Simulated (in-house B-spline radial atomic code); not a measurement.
# Md⁴³⁺: excited configurations in jj coupling

Wanted: excitation energies of Md⁴³⁺ as differences of total energies (ΔSCF).

Method: Dirac-Hartree-Fock, average of configuration, Fermi nucleus, basis-set limit. Code: in-house B-spline radial atomic code version 1.

## (1) The atom as given

| Item | Value |
| --- | --- |
| element | mendelevium (Z = 101) |
| charge | +43 |
| electrons | 58 |
| configuration | 1s2 2s2 2p6 3s2 3p6 3d10 4s2 4p6 4d10 4f-6 4f+6 |
| Hamiltonian | Dirac-Coulomb |
| nucleus | Fermi, rms radius 5.892 fm |

In configurations, a minus sign after the shell means j = l − 1/2 and a plus sign j = l + 1/2; the count of electrons follows.

Settings of the run:

```ini
Z = 101
electrons = 58.0
configuration = 1s2 2s2 2p6 3s2 3p6 3d10 4s2 4p6 4d10 4f-6 4f+6
hamiltonian = dirac
method = hf
spin_polarised = False
nucleus = fermi
rms_radius = 5.892056891708521
mass_number = 258
atomic_mass = 258.098433634
speed_of_light = 137.035999084
```

The reference is known from an earlier run: -34753.397014 hartree in all. Up to eight levels, counted from the top:

```tsv
orbital	occupation	energy (eV)	<r> (bohr)
3d5/2	6	-6293.48	0.1249
4s1/2	2	-3597.06	0.2701
4p1/2	2	-3397.38	0.2664
4p3/2	4	-2968.24	0.3007
4d3/2	4	-2657.16	0.2917
4d5/2	6	-2573.66	0.3016
4f5/2	6	-2174.74	0.2786
4f7/2	6	-2150.23	0.2832
```

## (2) Configuration 1s2 2s2 2p6 3s2 3p6 3d10 4s2 4p6 4d-3 4d+6 4f-5 4f+7 8s1

Settings: those of step 1 with these lines changed.

```diff
@@ -2,3 +2,3 @@
 electrons = 58.0
-configuration = 1s2 2s2 2p6 3s2 3p6 3d10 4s2 4p6 4d10 4f-6 4f+6
+configuration = 1s2 2s2 2p6 3s2 3p6 3d10 4s2 4p6 4d-3 4d+6 4f-5 4f+7 8s1
 hamiltonian = dirac
```

The program writes no log. Results of the run, from its result record (rounded, main fields):

```text
{
  "status": "converged",
  "iterations": 8,
  "energy [hartree]": {"total": -34675.9672645, "kinetic": 45170.1182702, "nuclear": -88182.0190713, "coulomb": 8815.72583556, "exact_exchange": -479.792298904},
  "breit [hartree]": {"gaunt": 58.33589, "retardation": -6.024049, "frequency_dependence": -1.572276},
  "qed [hartree]": {"self_energy": 51.41673, "uehling": -14.98657, "wichmann_kroll": 0.8783448},
  "recoil [hartree]": 0.04036156,
  "total_with_corrections [hartree]": -34587.8788366,
  "orbitals [hartree, bohr; first row names the columns]": [
    ["name", "occ", "eps", "<r>"],
    ["1s1/2", 2.0, -5454.9988, 0.011811],
    ["2s1/2", 2.0, -1115.8497, 0.048616],
    ["2p1/2", 2.0, -1081.1189, 0.038808],
    ["2p3/2", 4.0, -854.38935, 0.050294],
    ["3s1/2", 2.0, -338.67619, 0.12687],
    ["3p1/2", 2.0, -322.81422, 0.1185],
    ["3p3/2", 4.0, -268.47575, 0.1387],
    ["3d3/2", 4.0, -244.15367, 0.11915],
    ["3d5/2", 6.0, -233.94392, 0.1248],
    ["4s1/2", 2.0, -134.19292, 0.26934],
    ["4p1/2", 2.0, -126.59027, 0.26557],
    ["4p3/2", 4.0, -111.04001, 0.29943],
    ["4d3/2", 3.0, -99.461758, 0.29024],
    ["4d5/2", 6.0, -96.639428, 0.29988],
    ["4f5/2", 5.0, -81.776168, 0.27654],
    ["4f7/2", 7.0, -81.108812, 0.28096],
    ["8s1/2", 1.0, -20.788705, 1.5919]
  ],
  "sum_r [bohr^k]": {"-1": 873.4113, "1": 12.54949, "2": 5.885703},
  "energy_minus_base [hartree]": 77.4297498,
  "energy_minus_base_with_corrections [hartree]": 77.3153455
}
```

Run time: 0.87 s. Hardware: 1 thread, shared host.

energy_minus_base is the energy less that of the reference run.

## (3) Configuration 1s2 2s2 2p6 3s2 3p6 3d10 4s2 4p6 4d10 4f-3 4f+8 5f+1

Settings: those of step 2 with these lines changed.

```diff
@@ -2,3 +2,3 @@
 electrons = 58.0
-configuration = 1s2 2s2 2p6 3s2 3p6 3d10 4s2 4p6 4d-3 4d+6 4f-5 4f+7 8s1
+configuration = 1s2 2s2 2p6 3s2 3p6 3d10 4s2 4p6 4d10 4f-3 4f+8 5f+1
 hamiltonian = dirac
```

From the record:

```text
{
  "status": "converged",
  "iterations": 9,
  "energy [hartree]": {"total": -34718.2578527, "kinetic": 45212.7147094, "nuclear": -88327.7400944, "coulomb": 8879.9307261, "exact_exchange": -483.163193772},
  "breit [hartree]": {"gaunt": 58.41281, "retardation": -6.037782, "frequency_dependence": -1.572346},
  "qed [hartree]": {"self_energy": 51.40423, "uehling": -14.98137, "wichmann_kroll": 0.8780601},
  "recoil [hartree]": 0.04037228,
  "total_with_corrections [hartree]": -34630.1138808,
  "orbitals [hartree, bohr; first row names the columns]": [
    ["name", "occ", "eps", "<r>"],
    ["1s1/2", 2.0, -5453.4975, 0.011811],
    ["2s1/2", 2.0, -1114.4501, 0.048622],
    ["2p1/2", 2.0, -1079.7228, 0.038814],
    ["2p3/2", 4.0, -852.98622, 0.050303],
    ["3s1/2", 2.0, -337.59868, 0.1269],
    ["3p1/2", 2.0, -321.6376, 0.11851],
    ["3p3/2", 4.0, -267.46912, 0.13876],
    ["3d3/2", 4.0, -242.928, 0.11895],
    ["3d5/2", 6.0, -232.95496, 0.12492],
    ["4s1/2", 2.0, -133.26484, 0.26944],
    ["4p1/2", 2.0, -125.69993, 0.26571],
    ["4p3/2", 4.0, -110.13392, 0.29956],
    ["4d3/2", 4.0, -98.217181, 0.29082],
    ["4d5/2", 6.0, -95.768324, 0.30003],
    ["4f5/2", 3.0, -80.856698, 0.2769],
    ["4f7/2", 8.0, -80.220207, 0.28103],
    ["5f7/2", 1.0, -46.138161, 0.58185]
  ],
  "sum_r [bohr^k]": {"-1": 874.854, "1": 11.56365, "2": 3.465143},
  "energy_minus_base [hartree]": 35.1391616,
  "energy_minus_base_with_corrections [hartree]": 35.0803012
}
```

Wall time 0.81 s (1 thread, shared host).

## (4) Run with 1s2 2s2 2p6 3s2 3p6 3d10 4s2 4p6 4d-3 4d+6 4f-6 4f+6 6s1

Settings: those of step 3 with these lines changed.

```diff
@@ -2,3 +2,3 @@
 electrons = 58.0
-configuration = 1s2 2s2 2p6 3s2 3p6 3d10 4s2 4p6 4d10 4f-3 4f+8 5f+1
+configuration = 1s2 2s2 2p6 3s2 3p6 3d10 4s2 4p6 4d-3 4d+6 4f-6 4f+6 6s1
 hamiltonian = dirac
```

From the record:

```text
{
  "status": "converged",
  "iterations": 9,
  "energy [hartree]": {"total": -34697.6864014, "kinetic": 45199.9764604, "nuclear": -88273.6547334, "coulomb": 8856.45318841, "exact_exchange": -480.461316827},
  "breit [hartree]": {"gaunt": 58.3834, "retardation": -6.027309, "frequency_dependence": -1.571306},
  "qed [hartree]": {"self_energy": 51.43861, "uehling": -14.9941, "wichmann_kroll": 0.8787517},
  "recoil [hartree]": 0.04039672,
  "total_with_corrections [hartree]": -34609.5379533,
  "orbitals [hartree, bohr; first row names the columns]": [
    ["name", "occ", "eps", "<r>"],
    ["1s1/2", 2.0, -5454.1733, 0.011811],
    ["2s1/2", 2.0, -1115.0729, 0.048616],
    ["2p1/2", 2.0, -1080.3281, 0.038809],
    ["2p3/2", 4.0, -853.60537, 0.050294],
    ["3s1/2", 2.0, -337.95161, 0.12687],
    ["3p1/2", 2.0, -322.13037, 0.11853],
    ["3p3/2", 4.0, -267.71466, 0.1387],
    ["3d3/2", 4.0, -243.52208, 0.11922],
    ["3d5/2", 6.0, -233.13233, 0.12478],
    ["4s1/2", 2.0, -133.54817, 0.2694],
    ["4p1/2", 2.0, -126.02013, 0.26564],
    ["4p3/2", 4.0, -110.36243, 0.29962],
    ["4d3/2", 3.0, -98.965496, 0.29028],
    ["4d5/2", 6.0, -95.898011, 0.30019],
    ["4f5/2", 6.0, -81.176436, 0.27673],
    ["4f7/2", 6.0, -80.413186, 0.28128],
    ["6s1/2", 1.0, -41.810942, 0.79619]
  ],
  "sum_r [bohr^k]": {"-1": 874.3188, "1": 11.75561, "2": 3.77232},
  "energy_minus_base [hartree]": 55.7106129,
  "energy_minus_base_with_corrections [hartree]": 55.6562287
}
```

It took 0.82 s on 1 thread, shared host.

## (5) 1s2 2s2 2p6 3s2 3p6 3d10 4s2 4p6 4d10 4f-6 4f+5 5p+1

Settings: those of step 4 with these lines changed.

```diff
@@ -2,3 +2,3 @@
 electrons = 58.0
-configuration = 1s2 2s2 2p6 3s2 3p6 3d10 4s2 4p6 4d-3 4d+6 4f-6 4f+6 6s1
+configuration = 1s2 2s2 2p6 3s2 3p6 3d10 4s2 4p6 4d10 4f-6 4f+5 5p+1
 hamiltonian = dirac
```

From the record:

```text
{
  "status": "converged",
  "iterations": 9,
  "energy [hartree]": {"total": -34733.0630051, "kinetic": 45235.5468967, "nuclear": -88375.3712774, "coulomb": 8889.65843616, "exact_exchange": -482.897060601},
  "breit [hartree]": {"gaunt": 58.53484, "retardation": -6.048397, "frequency_dependence": -1.578898},
  "qed [hartree]": {"self_energy": 51.40724, "uehling": -14.98099, "wichmann_kroll": 0.8780511},
  "recoil [hartree]": 0.04040895,
  "total_with_corrections [hartree]": -34644.8107468,
  "orbitals [hartree, bohr; first row names the columns]": [
    ["name", "occ", "eps", "<r>"],
    ["1s1/2", 2.0, -5453.0493, 0.011811],
    ["2s1/2", 2.0, -1114.1246, 0.048624],
    ["2p1/2", 2.0, -1079.3653, 0.038817],
    ["2p3/2", 4.0, -852.66853, 0.050305],
    ["3s1/2", 2.0, -337.41652, 0.12692],
    ["3p1/2", 2.0, -321.60399, 0.11858],
    ["3p3/2", 4.0, -267.19233, 0.13873],
    ["3d3/2", 4.0, -243.05747, 0.11915],
    ["3d5/2", 6.0, -232.52086, 0.12482],
    ["4s1/2", 2.0, -133.17449, 0.26944],
    ["4p1/2", 2.0, -125.85439, 0.26569],
    ["4p3/2", 4.0, -109.95157, 0.29967],
    ["4d3/2", 4.0, -98.56983, 0.29051],
    ["4d5/2", 6.0, -95.377399, 0.30045],
    ["4f5/2", 6.0, -80.924905, 0.27684],
    ["4f7/2", 5.0, -79.974463, 0.28139],
    ["5p3/2", 1.0, -58.554301, 0.55229]
  ],
  "sum_r [bohr^k]": {"-1": 875.3256, "1": 11.52514, "2": 3.416646},
  "energy_minus_base [hartree]": 20.3340092,
  "energy_minus_base_with_corrections [hartree]": 20.3834353
}
```

Wall time 0.8 s (1 thread, shared host).

## (6) All configurations in order

| net move | configuration | energy above the reference (eV) | with Breit, QED, recoil (eV) | largest <r> (bohr) |
| --- | --- | --- | --- | --- |
| 4f7/2 → 5p3/2 | 1s2 2s2 2p6 3s2 3p6 3d10 4s2 4p6 4d10 4f-6 4f+5 5p+1 | 553.32 | 554.66 | 0.552 |
| 3×4f5/2 → 2×4f7/2, 5f7/2 | 1s2 2s2 2p6 3s2 3p6 3d10 4s2 4p6 4d10 4f-3 4f+8 5f+1 | 956.19 | 954.58 | 0.582 |
| 4d3/2 → 6s | 1s2 2s2 2p6 3s2 3p6 3d10 4s2 4p6 4d-3 4d+6 4f-6 4f+6 6s1 | 1515.96 | 1514.48 | 0.796 |
| 4d3/2, 4f5/2 → 4f7/2, 8s | 1s2 2s2 2p6 3s2 3p6 3d10 4s2 4p6 4d-3 4d+6 4f-5 4f+7 8s1 | 2106.97 | 2103.86 | 1.59 |

The energies run from 553.32 eV (4f7/2 → 5p3/2) to 2106.97 eV (4d3/2, 4f5/2 → 4f7/2, 8s). These are averages over configurations, without correlation, not spectroscopic levels.
